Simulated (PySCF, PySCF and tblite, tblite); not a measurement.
# C₆H₂F₂O: telling isomers apart by computed NMR, part 3 of 4

PySCF and tblite. Atoms count from 0.

## 14. Boltzmann average, isomer D: properties at PBE0/pcSseg-1 in cyclohexane

The job: settings as JSON, then the geometry in Å.

```
{"job": {"study": "conf", "smiles": "C#CC#CC(=O)C(F)F", "search": {"seed": 5370, "n_embed": 60, "ff_keep": 14, "window": 2.5, "nmax": 4, "temps": [250, 298.15, 350], "t_ref": 298.15, "order": 0.0005}, "level": {"nmr": {"xc": "PBE0", "basis": "pcSseg-1", "solvent": "cyclohexane"}}, "kind": "conf"}, "charge": 0, "multiplicity": 1}
C      3.726749    -0.117756    -0.067615
C      2.530327    -0.262296    -0.012378
C      1.189415    -0.421250     0.049493
C     -0.013622    -0.580089     0.100167
C     -1.421150    -0.695609     0.181987
O     -2.081482    -1.667110    -0.081049
C     -2.093538     0.619011     0.670779
F     -1.795039     1.638184    -0.167802
F     -1.616516     0.965276     1.888778
H      4.767341     0.008436    -0.115335
H     -3.187063     0.515875     0.731949
```

Output:

```text
conformer  sym    E(xTB)   E(DFT)   G(298.15 K)  weight  dipole/D
    1     Cs      0.000    0.000    0.000   1.0000    2.732

mean shielding (ppm) by class
class atoms           250 K   298.15 K      350 K
  0 C  0             93.134     93.134     93.134
  1 C  1            115.334    115.334    115.334
  2 C  2             90.707     90.707     90.707
  3 C  3            116.924    116.924    116.924
  4 C  4              3.481      3.481      3.481
  5 O  5           -354.748   -354.748   -354.748
  6 C  6             67.869     67.869     67.869
  7 F  7,8          307.538    307.538    307.538
  8 H  9             28.986     28.986     28.986
  9 H  10            25.701     25.701     25.701
```

The search (ETKDG and KDG, MMFF94s, GFN2-xTB) embedded 60 structures, kept 3 distinct ones after the force field and 1 after xTB; 1 was carried on (window 2.5 kcal/mol at the search's own energies). Energies: PBE0/pcSseg-1 in cyclohexane with D3(BJ).

The conformers at 298 K:

```csv
no.,group,mirror pair,ΔE xTB,ΔE DFT,ΔG,weight (%),μ (D),O5–C4–C6–F7 (°),"A, B, C (GHz)"
1,Cs,no,0.00,0.00,0.00,100.0,2.73,-121,"2.86, 0.86, 0.75"
```

Energies in kcal/mol. ΔG holds xTB vibrations and rotation, symmetry numbers and mirror pairs.

Shifts against references run at the same level ($^{17}$O H2O 339.7, $^{19}$F CFCl3 172.4, $^{13}$C TMS 187.3, $^{1}$H TMS 31.71 ppm of shielding), by class of atoms, at 298 K:

```csv
atoms,environment,average
C4,carbonyl carbon of an ynone,183.8
C6,"sp3 CH bonded to 2 F, α to a carbonyl",119.4
C2,alkyne carbon,96.6
C0,terminal alkyne carbon,94.1
C1,alkyne carbon,71.9
C3,alkyne carbon,70.4
H10,"hydrogen on an sp3 CH bonded to 2 F, α to a carbonyl",6.00
H9,hydrogen on a terminal alkyne carbon,2.72
O5,ketone oxygen,694.4
"F7, F8",fluorine of a CF2 group,-135.1
```

## 15. GFN2-xTB relaxation, isomer E, conformer 1

The job: settings as JSON, then the geometry in Å.

```
{"job": {"xc": "GFN2-xTB", "basis": "xTB", "kind": "relax"}, "charge": 0, "multiplicity": 1}
C      3.812700     0.467700    -0.268400
C      2.620800     0.248900    -0.274400
C      1.123200    -0.050100    -0.257000
C     -0.065900    -0.264000    -0.264600
C     -1.504100    -0.547200    -0.244600
F     -1.983700    -0.301800    -1.510000
F     -1.689300    -1.873500    -0.037900
C     -2.211900     0.324500     0.768100
O     -2.528000    -0.019400     1.905400
H      4.846300     0.667600    -0.265100
H     -2.414600     1.349900     0.422400
```

Output:

```text
step      E/eV     max force
  0    -740.01996    4.064
  1    -740.22881    4.355
  2    -740.48136    1.662
  3    -740.54311    1.072
  4    -740.57610    2.308
  5    -740.59160    1.696
  6    -740.60923    0.683
  7    -740.61435    0.804
  8    -740.62295    0.482
  9    -740.62632    0.148
 10    -740.62781    0.110
 11    -740.62937    0.123
 12    -740.63020    0.090
 13    -740.63089    0.095
 14    -740.63172    0.101
 15    -740.63273    0.129
 16    -740.63365    0.130
 17    -740.63434    0.089
 18    -740.63479    0.051
 19    -740.63508    0.056
 20    -740.63533    0.056
 21    -740.63568    0.062
 22    -740.63623    0.085
 23    -740.63694    0.099
 24    -740.63759    0.081
 25    -740.63799    0.056
 26    -740.63825    0.048
 27    -740.63854    0.057
 28    -740.63880    0.051
 29    -740.63895    0.031
 30    -740.63895    0.031
 31    -740.63900    0.047
 32    -740.63917    0.033
 33    -740.63923    0.037
 34    -740.63936    0.048
 35    -740.63954    0.074
 36    -740.63985    0.074
 37    -740.64012    0.050
 38    -740.64034    0.047
 39    -740.64049    0.046
 40    -740.64069    0.048
 41    -740.64086    0.040
 42    -740.64100    0.030
 43    -740.64111    0.035
 44    -740.64121    0.039
 45    -740.64133    0.040
 46    -740.64148    0.034
 47    -740.64161    0.034
 48    -740.64171    0.026
 49    -740.64178    0.025
 50    -740.64186    0.029
 51    -740.64196    0.036
 52    -740.64208    0.036
 53    -740.64222    0.037
 54    -740.64237    0.041
 55    -740.64254    0.040
 56    -740.64269    0.043
 57    -740.64282    0.030
 58    -740.64293    0.033
 59    -740.64303    0.031
 60    -740.64311    0.023
 61    -740.64315    0.015
 62    -740.64317    0.012
 63    -740.64318    0.009
 64    -740.64320    0.016
 65    -740.64321    0.011
 66    -740.64322    0.008
 67    -740.64322    0.005
 68    -740.64322    0.004
 69    -740.64322    0.004
```

Gain 0.623 eV; displacement 0.14 Å root mean square.

**GFN2-xTB relaxation, isomer E, conformer 2**

The job: settings as JSON, then the geometry in Å.

```
{"job": {"xc": "GFN2-xTB", "basis": "xTB", "kind": "relax"}, "charge": 0, "multiplicity": 1}
C      3.574500     1.052800     0.989100
C      2.488200     0.746300     0.543700
C      1.125600     0.335400    -0.002300
C      0.042100     0.032400    -0.449800
C     -1.264100    -0.358600    -0.969100
F     -1.725500     0.664100    -1.760700
F     -1.084500    -1.405600    -1.832400
C     -2.279900    -0.701900     0.090900
O     -2.112400    -0.699600     1.305800
H      4.513200     1.332800     1.383200
H     -3.271800    -0.995500    -0.326000
```

Output:

```text
step      E/eV     max force
  0    -740.00831    3.728
  1    -740.27157    3.903
  2    -740.49758    1.776
  3    -740.55613    1.052
  4    -740.57818    1.613
  5    -740.60104    1.081
  6    -740.61201    0.400
  7    -740.62339    0.223
  8    -740.63087    0.679
  9    -740.63061    0.744
 10    -740.63488    0.088
 11    -740.63534    0.048
 12    -740.63558    0.029
 13    -740.63558    0.029
 14    -740.63560    0.056
 15    -740.63567    0.027
 16    -740.63579    0.048
 17    -740.63579    0.088
 18    -740.63585    0.023
 19    -740.63589    0.024
 20    -740.63595    0.063
 21    -740.63603    0.062
 22    -740.63616    0.037
 23    -740.63626    0.026
 24    -740.63629    0.018
 25    -740.63631    0.012
 26    -740.63633    0.016
 27    -740.63635    0.019
 28    -740.63638    0.019
 29    -740.63640    0.015
 30    -740.63642    0.013
 31    -740.63644    0.013
 32    -740.63646    0.015
 33    -740.63648    0.017
 34    -740.63651    0.016
 35    -740.63653    0.015
 36    -740.63656    0.020
 37    -740.63658    0.018
 38    -740.63661    0.019
 39    -740.63666    0.027
 40    -740.63673    0.031
 41    -740.63678    0.026
 42    -740.63681    0.015
 43    -740.63683    0.010
 44    -740.63684    0.013
 45    -740.63686    0.013
 46    -740.63687    0.007
 47    -740.63687    0.003
```

The energy fell by 0.629 eV, and the atoms moved 0.09 Å (root mean square).

## 16. Shieldings, isomer E, conformer 1: PBE0/pcSseg-1 in cyclohexane

The job: settings as JSON, then the geometry in Å.

```
{"job": {"xc": "PBE0", "basis": "pcSseg-1", "solvent": "cyclohexane", "kind": "nmr", "pop": false}, "charge": 0, "multiplicity": 1}
C      3.657334     0.463055    -0.216517
C      2.477220     0.222442    -0.232885
C      1.148497    -0.047931    -0.256548
C     -0.035223    -0.285957    -0.287357
C     -1.459332    -0.563177    -0.298274
F     -2.013056    -0.269524    -1.512941
F     -1.723801    -1.876302    -0.077058
C     -2.103900     0.336145     0.777718
O     -2.192670     0.051177     1.928794
H      4.684879     0.673245    -0.199807
H     -2.434526     1.299498     0.348911
```

Output:

```text
coarse grid: 11016 points
cycle   1  E = -503.7086092346  dE =  1.704e+00  |g| = 1.050e+00  |ddm| = 3.901e+00
cycle   2  E = -503.0870526902  dE =  6.216e-01  |g| = 2.119e+00  |ddm| = 2.665e+00
cycle   3  E = -503.9030748011  dE = -8.160e-01  |g| = 2.341e-01  |ddm| = 1.883e+00
cycle   4  E = -503.9112052519  dE = -8.130e-03  |g| = 1.287e-01  |ddm| = 2.548e-01
cycle   5  E = -503.9143801489  dE = -3.175e-03  |g| = 4.535e-02  |ddm| = 1.111e-01
cycle   6  E = -503.9148425163  dE = -4.624e-04  |g| = 1.270e-02  |ddm| = 3.961e-02
cycle   7  E = -503.9148765376  dE = -3.402e-05  |g| = 3.210e-03  |ddm| = 1.232e-02
cycle   8  E = -503.9148783272  dE = -1.790e-06  |g| = 9.404e-04  |ddm| = 3.255e-03
final grid: 112408 points
cycle   9  E = -503.9956122199  dE = -2.690e-05  |g| = 1.133e-02  |ddm| = 9.555e-02
cycle  10  E = -503.9955508203  dE =  6.140e-05  |g| = 2.182e-02  |ddm| = 2.426e-02
cycle  11  E = -503.9956352106  dE = -8.439e-05  |g| = 1.578e-03  |ddm| = 1.529e-02
cycle  12  E = -503.9956356898  dE = -4.791e-07  |g| = 5.912e-04  |ddm| = 1.619e-03
cycle  13  E = -503.9956357541  dE = -6.439e-08  |g| = 2.656e-04  |ddm| = 6.157e-04
cycle  14  E = -503.9956357699  dE = -1.571e-08  |g| = 7.762e-05  |ddm| = 2.648e-04
cycle  15  E = -503.9956357710  dE = -1.148e-09  |g| = 1.001e-05  |ddm| = 6.637e-05
cycle  16  E = -503.9956357710  dE = -2.626e-11  |g| = 3.553e-06  |ddm| = 1.403e-05
converged SCF energy = -503.9956357710

GIAO shielding tensors (ppm)
atom      isotropic    diamagn.    paramagn.     s11        s22        s33       span
  0 C      101.526     261.573    -160.047     23.226     25.833    255.519    232.292
  1 C      115.862     247.380    -131.518     27.585     28.359    291.641    264.057
  2 C       98.230     246.172    -147.942     25.630     32.353    236.708    211.078
  3 C      120.478     263.121    -142.643     22.100     33.358    305.976    283.876
  4 C       73.454     240.766    -167.312     57.078     68.409     94.876     37.798
  5 F      290.151     471.808    -181.658    157.319    352.917    360.217    202.897
  6 F      288.688     471.520    -182.832    172.261    332.009    361.794    189.534
  7 C       -8.397     251.164    -259.561   -101.492     -1.397     77.697    179.189
  8 O     -348.639     396.946    -745.585   -977.255   -448.596    379.934   1357.189
  9 H       29.565      33.298      -3.733     24.456     24.494     39.746     15.290
 10 H       22.105      27.209      -5.105     20.559     21.336     24.419      3.860
```

It took 53 s on 1 thread of Intel Xeon at 2.50GHz, shared host; peak memory 0.87 GiB.

In short: HOMO -8.04 eV, LUMO -2.32 eV; dipole 3.59 D.

## 17. Shieldings, isomer E, conformer 2: PBE0/pcSseg-1 in cyclohexane

The job: settings as JSON, then the geometry in Å.

```
{"job": {"xc": "PBE0", "basis": "pcSseg-1", "solvent": "cyclohexane", "kind": "nmr", "pop": false}, "charge": 0, "multiplicity": 1}
C      3.451949     1.021290     0.969058
C      2.379944     0.706638     0.519339
C      1.174128     0.354890     0.007385
C      0.101611     0.044027    -0.451190
C     -1.190702    -0.333565    -0.972859
F     -1.740609     0.661598    -1.736229
F     -1.103434    -1.413998    -1.809867
C     -2.231647    -0.691784     0.121794
O     -2.021694    -0.669498     1.291548
H      4.384210     1.294700     1.364424
H     -3.198332    -0.971627    -0.331087
```

Output:

```text
coarse grid: 11016 points
cycle   1  E = -503.7134228506  dE =  1.680e+00  |g| = 1.043e+00  |ddm| = 3.927e+00
cycle   2  E = -503.1332741474  dE =  5.801e-01  |g| = 2.062e+00  |ddm| = 3.030e+00
cycle   3  E = -503.9052040533  dE = -7.719e-01  |g| = 2.329e-01  |ddm| = 2.202e+00
cycle   4  E = -503.9131285223  dE = -7.924e-03  |g| = 1.269e-01  |ddm| = 2.649e-01
cycle   5  E = -503.9161711339  dE = -3.043e-03  |g| = 4.490e-02  |ddm| = 1.086e-01
cycle   6  E = -503.9166129076  dE = -4.418e-04  |g| = 1.276e-02  |ddm| = 4.093e-02
cycle   7  E = -503.9166469959  dE = -3.409e-05  |g| = 3.087e-03  |ddm| = 1.221e-02
cycle   8  E = -503.9166487054  dE = -1.709e-06  |g| = 8.718e-04  |ddm| = 3.748e-03
final grid: 112408 points
cycle   9  E = -503.9973780501  dE = -2.666e-05  |g| = 1.143e-02  |ddm| = 9.352e-02
cycle  10  E = -503.9973186624  dE =  5.939e-05  |g| = 2.164e-02  |ddm| = 2.764e-02
cycle  11  E = -503.9974013752  dE = -8.271e-05  |g| = 1.639e-03  |ddm| = 1.818e-02
cycle  12  E = -503.9974018916  dE = -5.164e-07  |g| = 5.701e-04  |ddm| = 1.855e-03
cycle  13  E = -503.9974019434  dE = -5.177e-08  |g| = 2.609e-04  |ddm| = 5.623e-04
cycle  14  E = -503.9974019582  dE = -1.485e-08  |g| = 8.966e-05  |ddm| = 2.537e-04
cycle  15  E = -503.9974019599  dE = -1.637e-09  |g| = 9.911e-06  |ddm| = 7.517e-05
cycle  16  E = -503.9974019599  dE = -2.399e-11  |g| = 3.006e-06  |ddm| = 1.404e-05
converged SCF energy = -503.9974019599

GIAO shielding tensors (ppm)
atom      isotropic    diamagn.    paramagn.     s11        s22        s33       span
  0 C      103.795     261.558    -157.763     23.924     27.145    260.317    236.392
  1 C      115.484     247.738    -132.254     27.235     27.980    291.238    264.003
  2 C       99.367     246.570    -147.203     24.029     29.292    244.781    220.751
  3 C      121.453     259.661    -138.208     28.996     29.030    306.335    277.339
  4 C       73.794     244.710    -170.917     56.445     75.472     89.464     33.019
  5 F      279.696     473.161    -193.465    158.893    333.176    347.020    188.127
  6 F      279.572     473.151    -193.579    158.709    333.065    346.941    188.231
  7 C       -6.051     247.083    -253.134    -99.331      1.673     79.504    178.835
  8 O     -339.639     402.261    -741.900   -941.676   -454.580    377.339   1319.014
  9 H       29.691      33.303      -3.611     24.455     24.542     40.077     15.622
 10 H       22.305      25.455      -3.151     21.005     21.232     24.677      3.673
```

Run time: 53 s. Hardware: 1 thread of Intel Xeon at 2.50GHz, shared host; peak memory 0.84 GiB.

This run: HOMO -8.10 eV, LUMO -2.16 eV; dipole 1.38 D.

## 18. Averages, isomer E: properties at PBE0/pcSseg-1 in cyclohexane

The job: settings as JSON, then the geometry in Å.

```
{"job": {"study": "conf", "smiles": "C#CC#CC(F)(F)C=O", "search": {"seed": 5370, "n_embed": 60, "ff_keep": 14, "window": 2.5, "nmax": 4, "temps": [250, 298.15, 350], "t_ref": 298.15, "order": 0.0005}, "level": {"nmr": {"xc": "PBE0", "basis": "pcSseg-1", "solvent": "cyclohexane"}}, "kind": "conf"}, "charge": 0, "multiplicity": 1}
C      3.451949     1.021290     0.969058
C      2.379944     0.706638     0.519339
C      1.174128     0.354890     0.007385
C      0.101611     0.044027    -0.451190
C     -1.190702    -0.333565    -0.972859
F     -1.740609     0.661598    -1.736229
F     -1.103434    -1.413998    -1.809867
C     -2.231647    -0.691784     0.121794
O     -2.021694    -0.669498     1.291548
H      4.384210     1.294700     1.364424
H     -3.198332    -0.971627    -0.331087
```

Output:

```text
conformer  sym    E(xTB)   E(DFT)   G(298.15 K)  weight  dipole/D
    1     C1      0.000    1.098    0.756   0.2181    3.590
    2     Cs      0.147    0.000    0.000   0.7819    1.378

mean shielding (ppm) by class
class atoms           250 K   298.15 K      350 K
  0 C  0            103.433      103.3    103.174
  1 C  1            115.545    115.567    115.588
  2 C  2             99.186     99.119     99.056
  3 C  3            121.298    121.241    121.187
  4 C  4              73.74      73.72     73.701
  5 F  5,6          281.196    281.768    282.311
  6 C  7             -6.426     -6.563     -6.693
  7 O  8           -341.075   -341.602   -342.101
  8 H  9             29.671     29.664     29.657
  9 H  10            22.273     22.261      22.25
```

The search (ETKDG and KDG, MMFF94s, GFN2-xTB) embedded 60 structures, kept 2 distinct ones after the force field and 2 after xTB; 2 were carried on (window 2.5 kcal/mol at the search's own energies). Energies: PBE0/pcSseg-1 in cyclohexane with D3(BJ).

Conformer by conformer (298 K):

```csv
no.,group,mirror pair,ΔE xTB,ΔE DFT,ΔG,weight (%),μ (D),F5–C4–C7–O8 (°),"A, B, C (GHz)"
1,C1,yes,0.00,1.10,0.76,21.8,3.59,154,"3.04, 0.84, 0.75"
2,Cs,no,0.15,0.00,0.00,78.2,1.38,-124,"2.95, 0.86, 0.76"
```

Energies in kcal/mol. ΔG holds xTB vibrations and rotation, symmetry numbers and mirror pairs.

Weights (%) by temperature:

```csv
no.,250 K,298 K,350 K
2,84.0,78.2,72.6
1,16.0,21.8,27.4
```

Other ways of weighting, at the same temperature:

```csv
scheme,2,1,mean μ (D)
DFT free energy,78,22,1.86
"DFT energy, symmetry counted",76,24,1.91
DFT energy alone,86,14,1.68
"xTB energy, symmetry counted",28,72,2.97
xTB free energy,30,70,2.92
lowest conformer only,100,0,1.38
equal weights,50,50,2.48
conformers found from three starts alone,100,0,1.38
```

Shifts against references run at the same level ($^{19}$F CFCl3 172.4, $^{17}$O H2O 339.7, $^{13}$C TMS 187.3, $^{1}$H TMS 31.71 ppm of shielding), by class of atoms, at 298 K:

```csv
atoms,environment,no. 2,no. 1,average
C7,aldehyde carbonyl carbon,193.3,195.7,193.8
C4,"fully substituted sp3 carbon bonded to 2 F, α to a carbonyl",113.5,113.8,113.6
C2,alkyne carbon,87.9,89.1,88.2
C0,terminal alkyne carbon,83.5,85.8,84.0
C1,alkyne carbon,71.8,71.4,71.7
C3,alkyne carbon,65.8,66.8,66.0
H10,hydrogen on an aldehyde carbonyl carbon,9.40,9.60,9.45
H9,hydrogen on a terminal alkyne carbon,2.02,2.14,2.04
"F5, F6",fluorine of a CF2 group,-107.2,-117.0,-109.3
O8,aldehyde oxygen,679.3,688.3,681.3
```

(Part 3 of 4 ends here.)
